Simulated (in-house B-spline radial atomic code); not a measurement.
**Mc²⁺: excited configurations in jj coupling**

Aim: the energies of several excited configurations of Mc²⁺ above a reference configuration, each from its own self-consistent run.

The numbers are computed with in-house B-spline radial atomic code version 1 (Dirac-Hartree-Fock, average of configuration, Fermi nucleus, basis-set limit), except any that are marked as measured or tabulated.

## Step 1: What is computed

| Property | Result |
| --- | --- |
| element | moscovium (Z = 115) |
| charge | +2 |
| electrons | 113 |
| configuration | 1s2 2s2 2p6 3s2 3p6 3d10 4s2 4p6 4d10 4f14 5s2 5p6 5d10 5f14 6s2 6p6 6d10 7s2 7p-1 |
| Hamiltonian | Dirac-Coulomb |
| nucleus | Fermi, rms radius 6.104 fm |

In configurations, a minus sign after the shell means j = l − 1/2 and a plus sign j = l + 1/2; the count of electrons follows.

The configuration is taken from the isoelectronic series, and need not be the lowest at this charge.

The run's settings:

```ini
Z = 115
electrons = 113.0
configuration = 1s2 2s2 2p6 3s2 3p6 3d10 4s2 4p6 4d10 4f14 5s2 5p6 5d10 5f14 6s2 6p6 6d10 7s2 7p-1
hamiltonian = dirac
method = hf
spin_polarised = False
nucleus = fermi
rms_radius = 6.103572572549927
mass_number = 290
atomic_mass = 290.196235
speed_of_light = 137.035999084
```

From the earlier run of the reference: total energy -50947.682189 hartree. Levels, eight at most:

| orbital | occupation | energy (eV) | <r> (bohr) |
| --- | --- | --- | --- |
| 6p1/2 | 2 | -165.86 | 0.9248 |
| 5f5/2 | 6 | -147.87 | 0.6503 |
| 5f7/2 | 8 | -139.65 | 0.6652 |
| 6p3/2 | 4 | -105.44 | 1.145 |
| 6d3/2 | 4 | -46.861 | 1.407 |
| 6d5/2 | 6 | -41.624 | 1.492 |
| 7s1/2 | 2 | -37.920 | 2.019 |
| 7p1/2 | 1 | -27.758 | 2.332 |

## Step 2: Run with 1s2 2s2 2p6 3s2 3p6 3d10 4s2 4p6 4d10 4f14 5s2 5p6 5d10 5f14 6s2 6p6 6d10 7s1 7p+1 9f-1

The run's settings:

```ini
Z = 115
electrons = 113.0
configuration = 1s2 2s2 2p6 3s2 3p6 3d10 4s2 4p6 4d10 4f14 5s2 5p6 5d10 5f14 6s2 6p6 6d10 7s1 7p+1 9f-1
hamiltonian = dirac
method = hf
spin_polarised = False
nucleus = fermi
rms_radius = 6.103572572549927
mass_number = 290
atomic_mass = 290.196235
speed_of_light = 137.035999084
```

Results of the run (chosen fields of its result record, rounded):

```text
{
  "status": "converged",
  "iterations": 10,
  "energy [hartree]": {"total": -50946.1047121, "kinetic": 75007.3320404, "nuclear": -143099.289918, "coulomb": 17855.9423282, "exact_exchange": -710.089163021},
  "breit [hartree]": {"gaunt": 98.72278, "retardation": -9.878967, "frequency_dependence": -2.863784},
  "qed [hartree]": {"uehling": -38.0146, "wichmann_kroll": 2.432371},
  "recoil [hartree]": 0.04437717,
  "orbitals [hartree, bohr; first row names the columns]": [
    ["name", "occ", "eps", "<r>"],
    ["1s1/2", 2.0, -7608.7488, 0.0093173],
    ["2s1/2", 2.0, -1576.6384, 0.038163],
    ["2p1/2", 2.0, -1537.797, 0.029335],
    ["2p3/2", 4.0, -1072.7462, 0.043264],
    ["3s1/2", 2.0, -430.23533, 0.10166],
    ["3p1/2", 2.0, -410.92985, 0.093692],
    ["3p3/2", 4.0, -297.22291, 0.11844],
    ["3d3/2", 4.0, -266.84131, 0.10091],
    ["3d5/2", 6.0, -248.21492, 0.10753],
    ["4s1/2", 2.0, -127.60076, 0.21837],
    ["4p1/2", 2.0, -117.97992, 0.21359],
    ["4p3/2", 4.0, -85.016738, 0.25761],
    ["4d3/2", 4.0, -69.999335, 0.24886],
    ["4d5/2", 6.0, -64.816093, 0.26044],
    ["4f5/2", 6.0, -45.174557, 0.23954],
    ["4f7/2", 8.0, -43.654705, 0.2449],
    ["5s1/2", 2.0, -35.745128, 0.43257],
    ["5p1/2", 2.0, -31.302315, 0.43852],
    ["5p3/2", 4.0, -21.761105, 0.5224],
    ["5d3/2", 4.0, -15.193685, 0.54955],
    ["5d5/2", 6.0, -13.839955, 0.57407],
    ["5f5/2", 6.0, -5.8730306, 0.65024],
    ["5f7/2", 8.0, -5.5719537, 0.66507],
    ["6s1/2", 2.0, -8.2582444, 0.87479],
    ["6p1/2", 2.0, -6.5279025, 0.92474],
    ["6p3/2", 4.0, -4.3100245, 1.137],
    ["6d3/2", 4.0, -2.1303179, 1.3765],
    ["6d5/2", 6.0, -1.944238, 1.4657],
    ["7s1/2", 1.0, -1.7658198, 1.961],
    ["7p3/2", 1.0, -0.98204519, 2.8285],
    ["9f5/2", 1.0, -0.099946436, 20.326]
  ],
  "sum_r [bohr^k]": {"-1": 1245.522, "1": 76.34781, "2": 532.0475},
  "energy_minus_base [hartree]": 1.57747678
}
```

It took 4 s on 1 thread, shared host.

energy_minus_base is the energy less that of the reference run.

## Step 3: 1s2 2s2 2p6 3s2 3p6 3d10 4s2 4p6 4d10 4f14 5s2 5p6 5d-4 5d+5 5f14 6s2 6p6 6d10 7s2 7p+1 11g-1

The run's settings:

```ini
Z = 115
electrons = 113.0
configuration = 1s2 2s2 2p6 3s2 3p6 3d10 4s2 4p6 4d10 4f14 5s2 5p6 5d-4 5d+5 5f14 6s2 6p6 6d10 7s2 7p+1 11g-1
hamiltonian = dirac
method = hf
spin_polarised = False
nucleus = fermi
rms_radius = 6.103572572549927
mass_number = 290
atomic_mass = 290.196235
speed_of_light = 137.035999084
```

Result record:

```text
{
  "status": "converged",
  "iterations": 10,
  "energy [hartree]": {"total": -50934.2848678, "kinetic": 75000.1701429, "nuclear": -143019.822308, "coulomb": 17793.1329318, "exact_exchange": -707.765634815},
  "breit [hartree]": {"gaunt": 98.7136, "retardation": -9.876182, "frequency_dependence": -2.863576},
  "qed [hartree]": {"uehling": -38.02008, "wichmann_kroll": 2.432698},
  "recoil [hartree]": 0.04439455,
  "orbitals [hartree, bohr; first row names the columns]": [
    ["name", "occ", "eps", "<r>"],
    ["1s1/2", 2.0, -7609.4799, 0.0093173],
    ["2s1/2", 2.0, -1577.3844, 0.038162],
    ["2p1/2", 2.0, -1538.547, 0.029335],
    ["2p3/2", 4.0, -1073.4822, 0.043263],
    ["3s1/2", 2.0, -430.94196, 0.10166],
    ["3p1/2", 2.0, -411.64175, 0.093688],
    ["3p3/2", 4.0, -297.91927, 0.11843],
    ["3d3/2", 4.0, -267.55495, 0.10091],
    ["3d5/2", 6.0, -248.91026, 0.10753],
    ["4s1/2", 2.0, -128.26669, 0.21834],
    ["4p1/2", 2.0, -118.65228, 0.21356],
    ["4p3/2", 4.0, -85.669689, 0.25756],
    ["4d3/2", 4.0, -70.664154, 0.24878],
    ["4d5/2", 6.0, -65.453844, 0.26064],
    ["4f5/2", 6.0, -45.83935, 0.23943],
    ["4f7/2", 8.0, -44.309321, 0.24476],
    ["5s1/2", 2.0, -36.317609, 0.43176],
    ["5p1/2", 2.0, -31.896513, 0.43774],
    ["5p3/2", 4.0, -22.224655, 0.52088],
    ["5d3/2", 4.0, -15.729372, 0.54711],
    ["5d5/2", 5.0, -14.34861, 0.57418],
    ["5f5/2", 6.0, -6.3563194, 0.64236],
    ["5f7/2", 8.0, -5.9883603, 0.65766],
    ["6s1/2", 2.0, -8.623554, 0.86542],
    ["6p1/2", 2.0, -6.8711567, 0.91428],
    ["6p3/2", 4.0, -4.5740982, 1.1218],
    ["6d3/2", 4.0, -2.3322531, 1.3399],
    ["6d5/2", 6.0, -2.1264264, 1.4237],
    ["7s1/2", 2.0, -1.8596216, 1.9203],
    ["7p3/2", 1.0, -1.0711471, 2.7265],
    ["11g7/2", 1.0, -0.037309863, 56.939]
  ],
  "sum_r [bohr^k]": {"-1": 1244.832, "1": 113.5399, "2": 3705.465},
  "energy_minus_base [hartree]": 13.397321
}
```

Run time: 7.1 s. Hardware: 1 thread, shared host.

## Step 4: Configuration 1s2 2s2 2p6 3s2 3p6 3d10 4s2 4p6 4d10 4f14 5s2 5p6 5d-3 5d+6 5f14 6s2 6p6 6d10 7s2 7p-1 10g-1

The run's settings:

```ini
Z = 115
electrons = 113.0
configuration = 1s2 2s2 2p6 3s2 3p6 3d10 4s2 4p6 4d10 4f14 5s2 5p6 5d-3 5d+6 5f14 6s2 6p6 6d10 7s2 7p-1 10g-1
hamiltonian = dirac
method = hf
spin_polarised = False
nucleus = fermi
rms_radius = 6.103572572549927
mass_number = 290
atomic_mass = 290.196235
speed_of_light = 137.035999084
```

Result record:

```text
{
  "status": "converged",
  "iterations": 10,
  "energy [hartree]": {"total": -50933.2985676, "kinetic": 74997.939359, "nuclear": -143021.382245, "coulomb": 17797.8959792, "exact_exchange": -707.751661308},
  "breit [hartree]": {"gaunt": 98.70031, "retardation": -9.876089, "frequency_dependence": -2.863904},
  "qed [hartree]": {"uehling": -38.02123, "wichmann_kroll": 2.43278},
  "recoil [hartree]": 0.04439613,
  "orbitals [hartree, bohr; first row names the columns]": [
    ["name", "occ", "eps", "<r>"],
    ["1s1/2", 2.0, -7609.4756, 0.0093173],
    ["2s1/2", 2.0, -1577.3757, 0.038162],
    ["2p1/2", 2.0, -1538.5269, 0.029335],
    ["2p3/2", 4.0, -1073.4841, 0.043263],
    ["3s1/2", 2.0, -430.91568, 0.10165],
    ["3p1/2", 2.0, -411.61054, 0.093687],
    ["3p3/2", 4.0, -297.8947, 0.11843],
    ["3d3/2", 4.0, -267.50499, 0.10091],
    ["3d5/2", 6.0, -248.89747, 0.10752],
    ["4s1/2", 2.0, -128.23407, 0.21834],
    ["4p1/2", 2.0, -118.5967, 0.21358],
    ["4p3/2", 4.0, -85.640888, 0.25755],
    ["4d3/2", 4.0, -70.591571, 0.24906],
    ["4d5/2", 6.0, -65.442299, 0.26034],
    ["4f5/2", 6.0, -45.790748, 0.23938],
    ["4f7/2", 8.0, -44.283668, 0.24476],
    ["5s1/2", 2.0, -36.26425, 0.43171],
    ["5p1/2", 2.0, -31.727143, 0.43726],
    ["5p3/2", 4.0, -22.235258, 0.52082],
    ["5d3/2", 3.0, -15.654064, 0.54977],
    ["5d5/2", 6.0, -14.30409, 0.57094],
    ["5f5/2", 6.0, -6.2103759, 0.64356],
    ["5f7/2", 8.0, -5.9908424, 0.65585],
    ["6s1/2", 2.0, -8.5559847, 0.86504],
    ["6p1/2", 2.0, -6.7896018, 0.91455],
    ["6p3/2", 4.0, -4.504975, 1.1231],
    ["6d3/2", 4.0, -2.2671196, 1.3522],
    ["6d5/2", 6.0, -2.0631867, 1.4272],
    ["7s1/2", 2.0, -1.8246535, 1.9236],
    ["7p1/2", 1.0, -1.4138287, 2.1761],
    ["10g7/2", 1.0, -0.04510278, 46.526]
  ],
  "sum_r [bohr^k]": {"-1": 1244.845, "1": 102.6642, "2": 2496.103},
  "energy_minus_base [hartree]": 14.3836212
}
```

Wall time 7 s (1 thread, shared host).

## Step 5: Configuration 1s2 2s2 2p6 3s2 3p6 3d10 4s2 4p6 4d10 4f14 5s2 5p6 5d10 5f14 6s2 6p6 6d10 7s2 7p+1

The run's settings:

```ini
Z = 115
electrons = 113.0
configuration = 1s2 2s2 2p6 3s2 3p6 3d10 4s2 4p6 4d10 4f14 5s2 5p6 5d10 5f14 6s2 6p6 6d10 7s2 7p+1
hamiltonian = dirac
method = hf
spin_polarised = False
nucleus = fermi
rms_radius = 6.103572572549927
mass_number = 290
atomic_mass = 290.196235
speed_of_light = 137.035999084
```

Result record:

```text
{
  "status": "converged",
  "iterations": 10,
  "energy [hartree]": {"total": -50947.4081049, "kinetic": 75010.4269925, "nuclear": -143144.994669, "coulomb": 17897.8536041, "exact_exchange": -710.694032116},
  "breit [hartree]": {"gaunt": 98.72551, "retardation": -9.879179, "frequency_dependence": -2.86349},
  "qed [hartree]": {"uehling": -38.01728, "wichmann_kroll": 2.432524},
  "recoil [hartree]": 0.04437655,
  "orbitals [hartree, bohr; first row names the columns]": [
    ["name", "occ", "eps", "<r>"],
    ["1s1/2", 2.0, -7608.369, 0.0093173],
    ["2s1/2", 2.0, -1576.2654, 0.038163],
    ["2p1/2", 2.0, -1537.4218, 0.029335],
    ["2p3/2", 4.0, -1072.3723, 0.043264],
    ["3s1/2", 2.0, -429.86342, 0.10166],
    ["3p1/2", 2.0, -410.55665, 0.093692],
    ["3p3/2", 4.0, -296.84957, 0.11844],
    ["3d3/2", 4.0, -266.468, 0.10091],
    ["3d5/2", 6.0, -247.84151, 0.10753],
    ["4s1/2", 2.0, -127.229, 0.21836],
    ["4p1/2", 2.0, -117.6066, 0.21359],
    ["4p3/2", 4.0, -84.643522, 0.25761],
    ["4d3/2", 4.0, -69.625734, 0.24886],
    ["4d5/2", 6.0, -64.442381, 0.26044],
    ["4f5/2", 6.0, -44.801031, 0.23954],
    ["4f7/2", 8.0, -43.28115, 0.2449],
    ["5s1/2", 2.0, -35.374746, 0.43254],
    ["5p1/2", 2.0, -30.92939, 0.43853],
    ["5p3/2", 4.0, -21.389137, 0.52247],
    ["5d3/2", 4.0, -14.821397, 0.54962],
    ["5d5/2", 6.0, -13.467735, 0.57414],
    ["5f5/2", 6.0, -5.5015221, 0.65034],
    ["5f7/2", 8.0, -5.2004546, 0.66517],
    ["6s1/2", 2.0, -7.8950177, 0.87347],
    ["6p1/2", 2.0, -6.1581062, 0.92542],
    ["6p3/2", 4.0, -3.9463124, 1.1427],
    ["6d3/2", 4.0, -1.7762025, 1.3925],
    ["6d5/2", 6.0, -1.5953126, 1.4881],
    ["7s1/2", 2.0, -1.4268509, 2.0123],
    ["7p3/2", 1.0, -0.73828074, 3.0053]
  ],
  "sum_r [bohr^k]": {"-1": 1245.92, "1": 58.48451, "2": 67.73199},
  "energy_minus_base [hartree]": 0.274083979
}
```

Wall time 2 s (1 thread, shared host).

## Step 6: All configurations in order

| net move | configuration | energy above the reference (eV) | largest <r> (bohr) |
| --- | --- | --- | --- |
| 7p1/2 → 7p3/2 | 1s2 2s2 2p6 3s2 3p6 3d10 4s2 4p6 4d10 4f14 5s2 5p6 5d10 5f14 6s2 6p6 6d10 7s2 7p+1 | 7.458 | 3.01 |
| 7p1/2, 7s → 7p3/2, 9f5/2 | 1s2 2s2 2p6 3s2 3p6 3d10 4s2 4p6 4d10 4f14 5s2 5p6 5d10 5f14 6s2 6p6 6d10 7s1 7p+1 9f-1 | 42.925 | 20.3 |
| 5d5/2, 7p1/2 → 11g7/2, 7p3/2 | 1s2 2s2 2p6 3s2 3p6 3d10 4s2 4p6 4d10 4f14 5s2 5p6 5d-4 5d+5 5f14 6s2 6p6 6d10 7s2 7p+1 11g-1 | 364.56 | 56.9 |
| 5d3/2 → 10g7/2 | 1s2 2s2 2p6 3s2 3p6 3d10 4s2 4p6 4d10 4f14 5s2 5p6 5d-3 5d+6 5f14 6s2 6p6 6d10 7s2 7p-1 10g-1 | 391.40 | 46.5 |

What this shows: The energies run from 7.458 eV (7p1/2 → 7p3/2) to 391.40 eV (5d3/2 → 10g7/2). 3 of them lie more than 2 % above the ionisation threshold that Koopmans' theorem gives (27.758 eV), where such states can decay by emitting an electron. These are averages over configurations, without correlation, not spectroscopic levels.
